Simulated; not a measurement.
# Mg2AlCdC6N6: one candidate of a structure search, part 3 of 3

Where does this trial cell of Mg2AlCdC6N6 go when cell and atoms are let free?

DFT PBE, scalar-relativistic, plane waves, PAW.

**5. Final relaxation**

The end of the coarse run is made exact in the group found at a tolerance of 0.06 Å and reduced to its primitive cell.

File input.yaml:

```yaml
crystal:
  lattice:
    - [0.0, 5.5914989315, 5.5914989315]
    - [5.5914989315, 0.0, 5.5914989315]
    - [5.5914989315, 5.5914989315, 0.0]
  atoms:
    - { symbol: Mg, position: [0.25, 0.25, 0.25], spin: 0.4 }
    - { symbol: Mg, position: [0.75, 0.75, 0.75], spin: 0.4 }
    - { symbol: Al, position: [0.0, 0.0, 0.0] }
    - { symbol: Cd, position: [0.5, 0.5, 0.5] }
    - { symbol: C, position: [0.8133611941, 0.1866388059, 0.1866388059] }
    - { symbol: C, position: [0.1866388059, 0.8133611941, 0.1866388059] }
    - { symbol: C, position: [0.1866388059, 0.1866388059, 0.8133611941] }
    - { symbol: C, position: [0.1866388059, 0.8133611941, 0.8133611941] }
    - { symbol: C, position: [0.8133611941, 0.1866388059, 0.8133611941] }
    - { symbol: C, position: [0.8133611941, 0.8133611941, 0.1866388059] }
    - { symbol: "N", position: [0.7090620823, 0.2909379177, 0.2909379177] }
    - { symbol: "N", position: [0.2909379177, 0.7090620823, 0.2909379177] }
    - { symbol: "N", position: [0.2909379177, 0.2909379177, 0.7090620823] }
    - { symbol: "N", position: [0.2909379177, 0.7090620823, 0.7090620823] }
    - { symbol: "N", position: [0.7090620823, 0.2909379177, 0.7090620823] }
    - { symbol: "N", position: [0.7090620823, 0.7090620823, 0.2909379177] }
basis:
  ecutwfc: 420
kpoints:
  mp_grid: { grid: [6, 6, 6] }
hamiltonian:
  xc: pbe
scf:
  occupations: { method: gaussian, width: 0.1 }
output:
  forces: true
  stress: true
  eigenvalues: true
  populations: true
  write_density: true
  write_potential: true
  elf: true
  volumetric_format: npy
magnetization:
  spin_polarized: true
relax:
  adjacent_minimum: "off"
  f_tol: 0.01
  max_steps: 80
  cell: { stress_tol: 0.05 }
```

On the command line:

```sh
> dft run input.yaml --threads 1 --pin off --max-ram 2560MiB --backend cpu --events-out ev --progress --plain --runs-dir out
```

What it wrote:

```text
Warning: RAYON_NUM_THREADS=1 ignored (pool sized by the plan → 1); use --threads N
[... 12 set-up lines as earlier in the session ...]
Crystal: 16 atoms, lattice volume = 349.635 Å³
Basis set: ecut = 420 eV, 6855 PW (Γ), exchange–correlation on 108×108×108 points (8 copies of the dense FFT grid, shifted against one another)
Bands: 65, of which v1, the nominal top of the filled ones, is band 49 counted from 1 (48 counted from 0)
[... 1 set-up line as earlier in the session ...]
Space group: Fm-3m (ITA 225), of the structure as read, at distance tolerance 7.0e-5 Å
Magnetic group: BNS 225.116 (UNI 1618), of the structure as read, at distance tolerance 7.0e-5 Å
k-points: 16 of 216
[... 11 set-up lines as earlier in the session ...]
Starting moments: Σ|m| = 0.8 μB on 2 of 16 sites
[... 2 set-up lines as earlier in the session ...]
SCF iter   1: F=—  HF=-16449.271695 eV  |F-HF|=—  |Δ(HF+E_count)|=         —  Δρ=4.73e-2 (↑4.14e-2 ↓4.73e-2)  dr2=1.90e1  dr2_m=6.43e-1  M=0.674 μB ∫|m|=0.674 μB  β_m=0.30  ethr=3.10e-3  ⟨swp⟩=6.1  Hψ=8734  notcnv=0
preconditioner: auto → Kerker (q_TF=auto, 2.203 Å⁻¹)  [metal: Δε(μ)=0.006 eV  Ē_g=9.689 eV  σ=0.100 eV  W_gap=0.03  n_scr=58 (ndim 8)  ℏωp=15.5 eV  f_vac=0.063  D(μ)=10.13/eV (n_scr^D=64)]
spin=Collinear: Kerker preconditioning applied to the charge; magnetization (m = ρ↑ − ρ↓) channel mixes plain (no charge-response kernel on spin).
SCF iter   2: F=—  HF=-16445.831609 eV  |F-HF|=—  |Δ(HF+E_count)|=    3.44e0  Δρ=3.23e-2 (↑2.81e-2 ↓3.23e-2)  dr2=9.14e0  dr2_m=3.18e-1  M=0.888 μB ∫|m|=0.888 μB  β_m=0.30  ethr=3.10e-3  ⟨swp⟩=2.0  Hψ=3574  notcnv=0  defer=300
SCF iter   3: F=—  HF=-16442.638438 eV  |F-HF|=—  |Δ(HF+E_count)|=    3.19e0  Δρ=1.02e-2 (↑9.44e-3 ↓1.02e-2)  dr2=7.35e-1  dr2_m=1.62e-1  M=0.980 μB ∫|m|=0.980 μB  β_m=1.00  ethr=3.10e-3  ⟨swp⟩=3.3  Hψ=5551  notcnv=0  defer=325
SCF iter   4: F=—  HF=-16442.492831 eV  |F-HF|=—  |Δ(HF+E_count)|=   1.46e-1  Δρ=3.36e-3 (↑3.36e-3 ↓3.35e-3)  dr2=2.96e-1  dr2_m=9.92e-5  M=1.000 μB ∫|m|=1.003 μB  β_m=1.00  ethr=7.58e-4  ⟨swp⟩=3.3  Hψ=4104  notcnv=0  defer=326
SCF iter   5: F=—  HF=-16442.490107 eV  |F-HF|=—  |Δ(HF+E_count)|=   2.72e-3  Δρ=2.02e-3 (↑2.02e-3 ↓2.02e-3)  dr2=1.11e-1  dr2_m=2.52e-5  M=1.000 μB ∫|m|=1.005 μB  β_m=1.00  ethr=3.05e-4  ⟨swp⟩=2.0  Hψ=2734  notcnv=0  defer=326
SCF iter   6: F=—  HF=-16442.495616 eV  |F-HF|=—  |Δ(HF+E_count)|=   5.51e-3  Δρ=1.35e-3 (↑1.35e-3 ↓1.33e-3)  dr2=3.10e-2  dr2_m=4.34e-6  M=1.000 μB ∫|m|=1.006 μB  β_m=0.30  ethr=1.14e-4  ⟨swp⟩=2.1  Hψ=3327  notcnv=0  defer=326
Mixer restart at iter 6: flushing history
spin-set hold released at iteration 6 (site moments contracting): the magnetisation degrees of freedom join the quasi-Newton model from the next iteration; the mixer history was flushed
SCF iter   7: F=—  HF=-16442.505467 eV  |F-HF|=—  |Δ(HF+E_count)|=   9.85e-3  Δρ=1.01e-3 (↑1.01e-3 ↓9.88e-4)  dr2=2.25e-2  dr2_m=7.94e-6  M=1.000 μB ∫|m|=1.006 μB  β_m=0.65  ethr=3.20e-5  ⟨swp⟩=1.2  Hψ=2314  notcnv=0  defer=320
SCF iter   8: F=—  HF=-16442.520208 eV  |F-HF|=—  |Δ(HF+E_count)|=   1.47e-2  Δρ=4.34e-4 (↑4.34e-4 ↓4.25e-4)  dr2=8.15e-3  dr2_m=2.55e-6  M=1.000 μB ∫|m|=1.006 μB  β_m=0.70  ethr=2.32e-5  ⟨swp⟩=2.4  Hψ=2481  notcnv=0  defer=320
SCF iter   9: F=—  HF=-16442.521435 eV  |F-HF|=—  |Δ(HF+E_count)|=   1.23e-3  Δρ=2.53e-4 (↑2.53e-4 ↓2.49e-4)  dr2=3.54e-3  dr2_m=3.15e-7  M=1.000 μB ∫|m|=1.006 μB  β_m=0.85  ethr=8.40e-6  ⟨swp⟩=2.0  Hψ=2235  notcnv=0  defer=320
SCF iter  10: F=—  HF=-16442.522481 eV  |F-HF|=—  |Δ(HF+E_count)|=   1.05e-3  Δρ=1.27e-4 (↑1.20e-4 ↓1.27e-4)  dr2=2.69e-4  dr2_m=4.38e-7  M=1.000 μB ∫|m|=1.006 μB  β_m=0.77  ethr=3.65e-6  ⟨swp⟩=2.0  Hψ=2747  notcnv=0  defer=320
SCF iter  11: F=—  HF=-16442.522445 eV  |F-HF|=—  |Δ(HF+E_count)|=   3.65e-5  Δρ=3.85e-5 (↑3.85e-5 ↓3.60e-5)  dr2=2.05e-5  dr2_m=1.03e-7  M=1.000 μB ∫|m|=1.006 μB  β_m=0.86  ethr=2.78e-7  ⟨swp⟩=2.0  Hψ=3223  notcnv=0  defer=320
SCF iter  12: F=—  HF=-16442.522367 eV  |F-HF|=—  |Δ(HF+E_count)|=   7.83e-5  Δρ=1.23e-5 (↑1.23e-5 ↓1.19e-5)  dr2=4.43e-6  dr2_m=2.70e-9  M=1.000 μB ∫|m|=1.006 μB  β_m=0.93  ethr=2.11e-8  ⟨swp⟩=2.0  Hψ=2915  notcnv=0  defer=323
SCF iter  13: F=—  HF=-16442.522370 eV  |F-HF|=—  |Δ(HF+E_count)|=   3.32e-6  Δρ=4.52e-6 (↑4.46e-6 ↓4.52e-6)  dr2=1.04e-6  dr2_m=3.75e-10  M=1.000 μB ∫|m|=1.006 μB  β_m=0.97  ethr=4.57e-9  ⟨swp⟩=2.0  Hψ=2777  notcnv=0  defer=323
SCF iter  14: F=—  HF=-16442.522370 eV  |F-HF|=—  |Δ(HF+E_count)|=   5.23e-8  Δρ=1.79e-6 (↑1.79e-6 ↓1.60e-6)  dr2=4.36e-8  dr2_m=1.67e-10  M=1.000 μB ∫|m|=1.006 μB  β_m=0.98  ethr=1.03e-10  ⟨swp⟩=14.8  Hψ=17369  notcnv=0
iter 15 did not close the SCF: its close was put off until two iterations running show no level that it waits for move by more than its bar (scf_convergence_deferred on its scf_iter line)
SCF iter  15: F=-16442.522370 eV  HF=-16442.522370 eV  |F-HF|=1.03e-8  |Δ(HF+E_count)|=   5.52e-8  Δρ=4.14e-7 (↑3.90e-7 ↓4.14e-7)  dr2=3.03e-9  dr2_m=6.10e-12  M=1.000 μB ∫|m|=1.006 μB  β_m=0.99  ethr=4.50e-11  ⟨swp⟩=7.8  Hψ=10623  notcnv=0
SCF iter  16: F=-16442.522370 eV  HF=-16442.522370 eV  |F-HF|=1.44e-9  |Δ(HF+E_count)|=   1.07e-8  Δρ=1.65e-7 (↑1.65e-7 ↓1.61e-7)  dr2=5.52e-10  dr2_m=4.19e-13  M=1.000 μB ∫|m|=1.006 μB  ethr=3.12e-12  ⟨swp⟩=5.0  Hψ=10577  notcnv=0
SCF 1 converged in 16 iterations: F = -16442.522370 eV  dr2 = 5.52e-10
relax step   1: F+E_penalty+E_count = -16442.52237005 eV  Δ(F+E_penalty+E_count) = +0.000e0 eV  max|allowed force component| = 2.525e-2 eV/Å  Δτ_max = 0.0000 Å  P = +0.362 GPa  Ω = 349.635 Å³  (16 SCF iters, dr2 threshold 1.00e-7 eV, accepted)
[... 16 lines left out ...]
relax step   2: F+E_penalty+E_count = -16442.52132073 eV  Δ(F+E_penalty+E_count) = +1.049e-3 eV  max|allowed force component| = 2.287e-2 eV/Å  Δτ_max = 0.0072 Å  P = +0.040 GPa  Ω = 352.718 Å³  energy of the carried Pulay correction = -4.907e-3 eV  (8 SCF iters, dr2 threshold 3.28e-7 eV, accepted)
[... 12 lines left out ...]
relax step   3: F+E_penalty+E_count = -16442.52122357 eV  Δ(F+E_penalty+E_count) = +9.716e-5 eV  max|allowed force component| = 1.702e-3 eV/Å  Δτ_max = 0.0019 Å  P = -0.003 GPa  Ω = 352.903 Å³  energy of the carried Pulay correction = -5.200e-3 eV  (7 SCF iters, dr2 threshold 3.27e-8 eV, accepted)
[... 12 lines left out ...]
relax step   4: F+E_penalty+E_count = -16442.52671863 eV  Δ(F+E_penalty+E_count) = -5.495e-3 eV  max|allowed force component| = 2.008e-3 eV/Å  Δτ_max = 0.0000 Å  P = +0.020 GPa  Ω = 352.903 Å³  stress off target by 2.00e-2 GPa  SCF on the basis re-selected at this cell (its energy is not comparable with the rows above)  (7 SCF iters)
basis re-selected at this cell: Δ(F+E_penalty+E_count) = -5.495e-3 eV, ΔP = +0.023 GPa vs the last step (what re-selecting the basis moved, of the pressure what is left beyond the Pulay correction that the steps carried, after the strain that the cell walked since its last selection, with what the two solves' SCF thresholds leave and, on support functions, any second-order correction that the steps lacked; it is no measure of the basis error at this ecutwfc). This SCF's stress stands 2.00e-2 GPa from its target on what of the cell is left free (relax.cell.stress_tol is 5.00e-2 GPa) and its largest allowed force component is 2.01e-3 eV/Å (relax.f_tol is 1.00e-2 eV/Å): within both
SCF converged after 7 iterations
Magnetization: 1.0000 μB (49.0000 up, 48.0000 down)
Absolute magnetization: 1.0056 μB (∫|ρ↑−ρ↓|, with the PAW one-centre terms)
Spin contamination: 0.0008 ħ² per cell (⟨S²⟩ above its minimum at these occupations)
Per-site moments (μB) at R_I (Å): [(0.3618635347474828, 1.6466808334452754), (0.36186353474748256, 1.6466808334452745), (8.461866264899572e-5, 0.8626848088887326), (3.540671830774187e-5, 0.9696016642143434), (0.0008421757615388311, 0.4813703359137193), (0.0008421757615387814, 0.4813703359137193), (0.0008421757615388213, 0.48137033591371947), (0.0008421757615387932, 0.4813703359137182), (0.0008421757615387969, 0.4813703359137182), (0.0008421757615387485, 0.4813703359137178), (0.0031369998573585406, 0.4813703359137193), (0.0031369998573585545, 0.4813703359137193), (0.0031369998573585367, 0.48137033591371947), (0.003136999857358598, 0.4813703359137182), (0.003136999857358572, 0.4813703359137182), (0.0031369998573585432, 0.4813703359137178)]
Free energy (F): -16442.526719 eV
Harris-Foulkes:  -16442.526719 eV  (|F-HF|=3.64e-12)
Internal energy: -16442.495595 eV  (E = F + TS)
E sigma→0 (E₀):  -16442.511157 eV
Entropy (-TS):   -0.031123 eV (-1.945 meV/atom)
Fermi energy:    1.785816 eV
--- Per-component energies (eV) ---
  E_band       = -1772.400330
  E_kinetic    = 1955.348036
  E_local      = -12555.749110  (includes V_loc(G=0)·N_el)
  E_nonlocal   = 696.294803
  E_hartree    = 5001.236684
  E_xc         = -897.872142
  E_vxc        = -1104.959783  (∫ρ·V_xc dr)
  E_paw        = -6500.476876  (= ΣΔE_a)
  E_vpaw       = -765.808249  (= ΣTr[D̂ρ^β])
  E_aug_tail   = 0.000617  (compensation charges beyond the density's cutoff)
  E_ewald      = -4141.277608
  E_smearing   = -0.031123  (= −TS)
  E_closure    = -0.000000  (closes the sum)
  Σ components = -16442.526719   (vs F -16442.526719, Δ=0.00e0)
--- Forces (eV/Å), atoms counted from 1 ---
  atom   1  Mg     0.00000000     0.00000000     0.00000000
  atom   2  Mg    -0.00000000    -0.00000000     0.00000000
  atom   3  Al    -0.00000000    -0.00000000    -0.00000000
  atom   4  Cd     0.00000000    -0.00000000    -0.00000000
  atom   5  C      0.00154637     0.00000000    -0.00000000
  atom   6  C     -0.00000000     0.00154637    -0.00000000
  atom   7  C     -0.00000000    -0.00000000     0.00154637
  atom   8  C     -0.00154637    -0.00000000    -0.00000000
  atom   9  C      0.00000000    -0.00154637     0.00000000
  atom  10  C      0.00000000     0.00000000    -0.00154637
  atom  11  N     -0.00200807    -0.00000000     0.00000000
  atom  12  N      0.00000000    -0.00200807     0.00000000
  atom  13  N      0.00000000    -0.00000000    -0.00200807
  atom  14  N      0.00200807     0.00000000     0.00000000
  atom  15  N     -0.00000000     0.00200807    -0.00000000
  atom  16  N     -0.00000000     0.00000000     0.00200807
  max |Σ_I F_I| component: 6.94e-18 eV/Å
--- Stress (GPa, compression-positive) ---
        0.020017       0.000000       0.000000
        0.000000       0.020017       0.000000
        0.000000       0.000000       0.020017
  P = ⅓ Tr σ = 0.0200 GPa (0.200 kbar)
--- Band table (eV; the first three rows and the last of 32) ---
  k-point 0 ↑: bands = ["-99.9204", "-74.8011", "-74.8011", "-61.0175", "-61.0175", "-61.0175", "-41.5676", "-41.5676", "-41.5676", "-41.5676", "-41.5676", "-41.5676", "-16.4287", "-16.3073", "-16.3073", "-16.3073", "-16.2704", "-16.2704", "-7.7986", "-6.9372", "-6.9372", "-5.9939", "-5.9939", "-5.9939", "-5.5660", "-5.5660", "-5.5660", "-5.3849", "-3.3353", "-3.3353", "-3.1930", "-3.1930", "-3.1930", "-2.9714", "-2.9714", "-2.9714", "-2.3339", "-2.3339", "-2.3339", "-2.2952", "-2.2952", "-2.2952", "-1.9800", "-1.9800", "-1.9800", "-0.9363", "-0.9363", "0.7182", "1.2209", "4.0693", "4.0693", "4.0693", "5.2134", "5.2134", "5.2134", "5.3442", "5.3442", "5.3442", "5.8996", "5.8996", "5.8996", "6.0109", "6.2614", "6.2614", "6.2614"]
[... 3 lines left out ...]
--- Relaxed structure (3 steps of the walk, 3 accepted, 1 SCFs on fresh bases) ---
  F+E_penalty+E_count = -16442.52671863 eV   max|allowed force component| = 2.008e-3 eV/Å   (the final SCF, on the basis selected at the relaxed cell)
  cell:  # Å, volume = 352.9027 Å³
    - [-2.515839941242197e-34, 5.608864991555868, 5.608864991555868]
    - [5.608864991555868, -2.4123401968240057e-34, 5.608864991555868]
    - [5.608864991555868, 5.608864991555868, -8.7576706815393e-36]
  atoms:
    - { symbol: Mg, position: [0.24999999999999997, 0.24999999999999997, 0.24999999999999997] }
    - { symbol: Mg, position: [0.7500000000000001, 0.7500000000000001, 0.7500000000000001] }
    - { symbol: Al, position: [6.544188556532459e-20, -2.4237735394564855e-21, -2.9085282473477676e-20] }
    - { symbol: Cd, position: [0.49999999999999994, 0.49999999999999994, 0.49999999999999994] }
    - { symbol: C, position: [0.8135668164944184, 0.18643318350558147, 0.18643318350558152] }
    - { symbol: C, position: [0.18643318350558147, 0.8135668164944184, 0.18643318350558152] }
    - { symbol: C, position: [0.18643318350558147, 0.18643318350558147, 0.8135668164944184] }
    - { symbol: C, position: [0.18643318350558158, 0.8135668164944183, 0.8135668164944183] }
    - { symbol: C, position: [0.8135668164944183, 0.18643318350558158, 0.8135668164944183] }
    - { symbol: C, position: [0.8135668164944183, 0.8135668164944183, 0.18643318350558158] }
    - { symbol: N, position: [0.709538783028582, 0.29046121697141797, 0.29046121697141797] }
    - { symbol: N, position: [0.29046121697141797, 0.709538783028582, 0.29046121697141797] }
    - { symbol: N, position: [0.29046121697141797, 0.29046121697141797, 0.709538783028582] }
    - { symbol: N, position: [0.2904612169714178, 0.7095387830285821, 0.709538783028582] }
    - { symbol: N, position: [0.7095387830285821, 0.2904612169714178, 0.709538783028582] }
    - { symbol: N, position: [0.7095387830285821, 0.7095387830285821, 0.2904612169714178] }
--- Löwdin populations: 16 sites ---
  site symbol       q [e]    m [muB]
     0     Mg      9.4900     0.4844
     1     Mg      9.4900     0.4844
     2     Al      2.4752     0.0011
     3     Cd     18.5142    -0.0004
     4      C      4.0719    -0.0004
     5      C      4.0719    -0.0004
     6      C      4.0719    -0.0004
     7      C      4.0719    -0.0004
     8      C      4.0719    -0.0004
     9      C      4.0719    -0.0004
    10      N      5.3166     0.0051
    11      N      5.3166     0.0051
    12      N      5.3166     0.0051
    13      N      5.3166     0.0051
    14      N      5.3166     0.0051
    15      N      5.3166     0.0051
  spilling = 0.007213 (of n_electrons = 97.000000)
```

Wall time 2.8 min (1 thread of Intel Xeon Platinum 8375C at 2.90GHz (Ice Lake), shared host); peak memory 1.1 GiB.

Step by step:

```
step  E - E(step 1) (eV/cell)  largest force component (eV/Å)  pressure (GPa)  volume (Å³)
   1                   0.0000                          0.0252            0.36       349.63
   2                   0.0010                          0.0229            0.04       352.72
   3                   0.0011                          0.0017            0.00       352.90
   4                  -0.0043                          0.0020            0.02       352.90
```

Step 1 is the start. Step 4 repeats the geometry before it on a plane-wave basis chosen anew for that cell, so its energy need not be comparable with the rows above.

|  | before | after | change |
| --- | --- | --- | --- |
| a (Å) | 7.908 | 7.932 | +0.3 % |
| b (Å) | 7.908 | 7.932 | +0.3 % |
| c (Å) | 7.908 | 7.932 | +0.3 % |
| volume (Å³/atom) | 21.85 | 22.06 | +0.9 % |
| shortest distance (Å) | 1.166 | 1.167 | 0.0 % |
| space group (0.01 Å) | Fm-3m | Fm-3m | same |

The run keeps the 48 symmetry operations of the start, so it could not have lowered the symmetry.

Per atom:

```csv
atom,moment in the atom's sphere (μB),Löwdin electrons
Mg1,0.36,9.49
Mg2,0.36,9.49
Al3,0.00,2.48
Cd4,0.00,18.51
C5,0.00,4.07
C6,0.00,4.07
C7,0.00,4.07
C8,0.00,4.07
C9,0.00,4.07
C10,0.00,4.07
N11,0.00,5.32
N12,0.00,5.32
N13,0.00,5.32
N14,0.00,5.32
N15,0.00,5.32
N16,0.00,5.32
```

The Löwdin counts miss 0.70 of the 97 electrons, which the atomic orbitals do not span, so they are no charges.

Density in a lattice plane of the grid's cell (edges 7.93 and 7.93 Å, at 0.186 of the third edge), which holds C.

Values in e/Å³, 12 rows by 12 columns:
```
0.19 0.60 0.58 0.18 0.04 0.01 0.01 0.06 0.23 0.66 0.52 0.16
0.15 0.79 1.78 1.39 0.34 0.05 0.01 0.08 0.50 1.63 1.79 0.52
0.11 0.17 0.89 1.92 1.30 0.25 0.03 0.05 0.44 1.64 1.63 0.66
0.06 0.03 0.10 0.31 0.55 0.31 0.06 0.02 0.10 0.44 0.50 0.23
0.03 0.02 0.02 0.03 0.07 0.08 0.04 0.02 0.02 0.05 0.08 0.06
0.02 0.03 0.03 0.02 0.02 0.01 0.02 0.04 0.06 0.03 0.01 0.01
0.02 0.05 0.08 0.07 0.04 0.01 0.01 0.08 0.31 0.25 0.05 0.01
0.02 0.05 0.24 1.91 0.13 0.04 0.02 0.07 0.55 1.30 0.34 0.04
0.02 0.03 0.11 5.20 1.91 0.07 0.02 0.03 0.31 1.92 1.39 0.18
0.05 0.02 0.04 0.11 0.24 0.08 0.03 0.02 0.10 0.89 1.78 0.58
0.10 0.02 0.02 0.03 0.05 0.05 0.03 0.02 0.03 0.17 0.79 0.60
0.13 0.10 0.05 0.02 0.02 0.02 0.02 0.03 0.06 0.11 0.15 0.19
```
Columns run along the first of these edges and rows up along the second, over one cell in 12 and 12 even steps from the bottom left corner. Atoms in the plane (fractional): C at (0.81, 0.19), C at (0.19, 0.81), C at (0.81, 0.81).

ELF in the same plane.

Values, 12 rows by 12 columns:
```
0.43 0.91 0.71 0.52 0.17 0.01 0.02 0.24 0.57 0.76 0.88 0.28
0.19 0.92 0.24 0.74 0.65 0.24 0.01 0.37 0.71 0.59 0.47 0.88
0.25 0.50 0.67 0.73 0.78 0.65 0.05 0.18 0.69 0.82 0.59 0.76
0.26 0.03 0.38 0.62 0.71 0.68 0.23 0.02 0.41 0.69 0.71 0.57
0.06 0.02 0.02 0.10 0.29 0.36 0.09 0.01 0.02 0.18 0.37 0.24
0.04 0.32 0.60 0.23 0.03 0.02 0.01 0.09 0.23 0.05 0.01 0.02
0.20 0.77 0.23 0.32 0.74 0.12 0.02 0.36 0.68 0.65 0.24 0.01
0.07 0.72 0.13 0.36 0.11 0.74 0.03 0.29 0.71 0.78 0.65 0.17
0.04 0.49 0.15 0.40 0.36 0.32 0.23 0.10 0.62 0.73 0.74 0.52
0.21 0.05 0.67 0.15 0.13 0.23 0.60 0.02 0.38 0.67 0.24 0.71
0.29 0.02 0.05 0.49 0.72 0.77 0.32 0.02 0.03 0.50 0.92 0.91
0.14 0.29 0.21 0.04 0.07 0.20 0.04 0.06 0.26 0.25 0.19 0.43
```
Columns run along the first of these edges and rows up along the second, over one cell in 12 and 12 even steps from the bottom left corner. Atoms in the plane (fractional): C at (0.81, 0.19), C at (0.19, 0.81), C at (0.81, 0.81).

Both are smooth fields of the valence electrons: close to the nuclei they are not physical.

Spin density (up less down) in a lattice plane of the grid's cell (edges 7.93 and 7.93 Å, at 0.186 of the third edge), which holds C.

Ten even steps from ' ' (0.00 e/Å³) to '@' (0.02 e/Å³):
```
                                                
                                                
                                                
                                                
                                                
                                                
                                                
                                                
  ..........                                    
..::----==--::....                              
..--++**####**==::..                            
::==**%%@@@@@@%%**--..                          
..--**@@@@####@@@@##==::                        
..::++@@@@**++++%%@@**--..                      
  ..==##@@##++++**@@%%++::..                    
    ::==##@@%%**##@@@@**--..                    
    ..::==**@@@@@@@@@@**==::                    
        ..--++**##%%##++--::                    
          ..::--======--::..                    
              ......::....                      
```
Columns run along the first of these edges and rows up along the second, over one cell in 24 and 20 even steps from the bottom left corner. Atoms in the plane (fractional): C at (0.81, 0.19), C at (0.19, 0.81), C at (0.81, 0.81).

The highest ELF values outside the cores: 0.98 on the C–Al line, 0.8 Å from C; 0.92 in the shell around N, 0.7 Å from N; 0.86 between the atoms, 0.7 Å from C.

**6. Summary of results**

The summary covers parts 1 to 3. Changes of volume or cell count from the first structure of part 1.

```
                                                              quantity                                                                         value
                                symmetry at the end (tolerance 0.05 Å)                                                   space group Fm-3m (No. 225)
                                                     conventional cell  a = 11.218 Å, b = 11.218 Å, c = 11.218 Å, α = 90.00°, β = 90.00°, γ = 90.00°
                                                                volume                                                                 22.06 Å³/atom
energy over the elements (uncorrected; H, N, O, F and Cl as molecules)                                                                 +0.42 eV/atom
                                                       gap on the mesh                                                                  none (metal)
                                                          total moment                                                                  1.00 μB/cell
```

What this shows: The space group Fm-3m (No. 225) is kept, and the volume per atom grows by 29.7 % from the first guess. With a positive formation energy it can't be a ground state. No finished test with a distortion of lower symmetry is shown, so the end may be a saddle point. Other magnetic orders were not searched.
